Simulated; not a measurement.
# Na3Se: one candidate structure

Where does Na3Se go from the start given, A15 type (Pm-3n, No. 223)?

Program: an electronic-structure code. Level of theory: DFT PBE, scalar-relativistic, plane waves, PAW. These are calculated values, not measurements.

## 1. The starting structure

Symmetry: Pm-3n, No. 223, cubic system. The conventional cell has a = 5.677 Å, b = 5.677 Å, c = 5.677 Å, α = 90.00°, β = 90.00°, γ = 90.00°. Na (site symmetry -4m2) has 2 Na at 2.84 Å and 4 Se at 3.17 Å as nearest neighbours. Se (site symmetry m-3) is surrounded by 12 Na at 3.17 Å.

As a file:

```
CELL_PARAMETERS angstrom
5.67696 0.00000 0.00000
0.00000 5.67696 0.00000
0.00000 0.00000 5.67696
ATOMIC_POSITIONS crystal
Na 0.00000 0.50000 0.25000
Na 0.00000 0.50000 0.75000
Na 0.25000 0.00000 0.50000
Na 0.75000 0.00000 0.50000
Na 0.50000 0.75000 0.00000
Na 0.50000 0.25000 0.00000
Se 0.00000 0.00000 0.00000
Se 0.50000 0.50000 0.50000
```

## 2. Probe: one point at the start

input.yaml reads:

```yaml
crystal:
  lattice:
    - [5.6769581347, 0.0, 0.0]
    - [0.0, 5.6769581347, 0.0]
    - [0.0, 0.0, 5.6769581347]
  atoms:
    - { symbol: Na, position: [0.0, 0.5, 0.25] }
    - { symbol: Na, position: [0.0, 0.5, 0.75] }
    - { symbol: Na, position: [0.25, 0.0, 0.5] }
    - { symbol: Na, position: [0.75, 0.0, 0.5] }
    - { symbol: Na, position: [0.5, 0.75, 0.0] }
    - { symbol: Na, position: [0.5, 0.25, 0.0] }
    - { symbol: Se, position: [0.0, 0.0, 0.0] }
    - { symbol: Se, position: [0.5, 0.5, 0.5] }
basis:
  ecutwfc: 420
kpoints:
  mp_grid: { grid: [4, 4, 4] }
hamiltonian:
  xc: pbe
scf:
  occupations: { method: gaussian, width: 0.1 }
  lower_state_search: "off"
output:
  forces: true
  stress: true
  eigenvalues: true
```

Run with:

```sh
$ dft run input.yaml --threads 1 --pin off --max-ram 2560MiB --backend cpu --events-out ev --progress --plain --runs-dir out
```

Output, shortened:

```text
Warning: RAYON_NUM_THREADS=1 ignored (pool sized by the plan → 1); use --threads N
[...]
Pseudopotentials: kind: paw
Pseudopotential: Na, paw, valence charge 9, recommended cutoff 420 eV (normal), Na.paw
Pseudopotential: Se, paw, valence charge 16, recommended cutoff 420 eV (normal), Se.paw
Functional definition: PBE
[...]
Crystal: 8 atoms, lattice volume = 182.956 Å³
Basis set: ecut = 420 eV, 3575 PW (Γ), exchange–correlation on 80×80×80 points (8 copies of the dense FFT grid, shifted against one another)
Bands: 52, of which v1, the nominal top of the filled ones, is band 43 counted from 1 (42 counted from 0)
Symmetry: 48 space group operations
Space group: Pm-3n (ITA 223), of the structure as read, at distance tolerance 5.7e-5 Å
[...]
Entropy (-TS):   -0.009239 eV (-1.155 meV/atom)
Fermi energy:    6.477625 eV
[...]
--- Forces (eV/Å), atoms counted from 1 ---
  atom   1  Na     0.00000000     0.00000000    -0.00000000
  atom   2  Na     0.00000000     0.00000000    -0.00000000
  atom   3  Na    -0.00000000     0.00000000     0.00000000
  atom   4  Na    -0.00000000    -0.00000000     0.00000000
  atom   5  Na    -0.00000000    -0.00000000     0.00000000
  atom   6  Na     0.00000000     0.00000000     0.00000000
  atom   7  Se     0.00000000    -0.00000000     0.00000000
  atom   8  Se     0.00000000    -0.00000000     0.00000000
[...]
--- Stress (GPa, compression-positive) ---
        3.563255       0.000000       0.000000
        0.000000       3.563255       0.000000
        0.000000       0.000000       3.563255
  P = ⅓ Tr σ = 3.5633 GPa (35.633 kbar)
--- Band table (eV; the first three rows and the last of 10) ---
[...]
```

Run time: 6.1 s. Hardware: 1 thread of Arm Neoverse V1, shared host; peak memory 0.4 GiB.

Read-out: pressure 3.6 GPa, largest force 0.00 eV/Å, gap on this mesh none (metal). The gap decides the next run's mesh: 8×8×8 points.

(Part 1 of 4 ends here.)
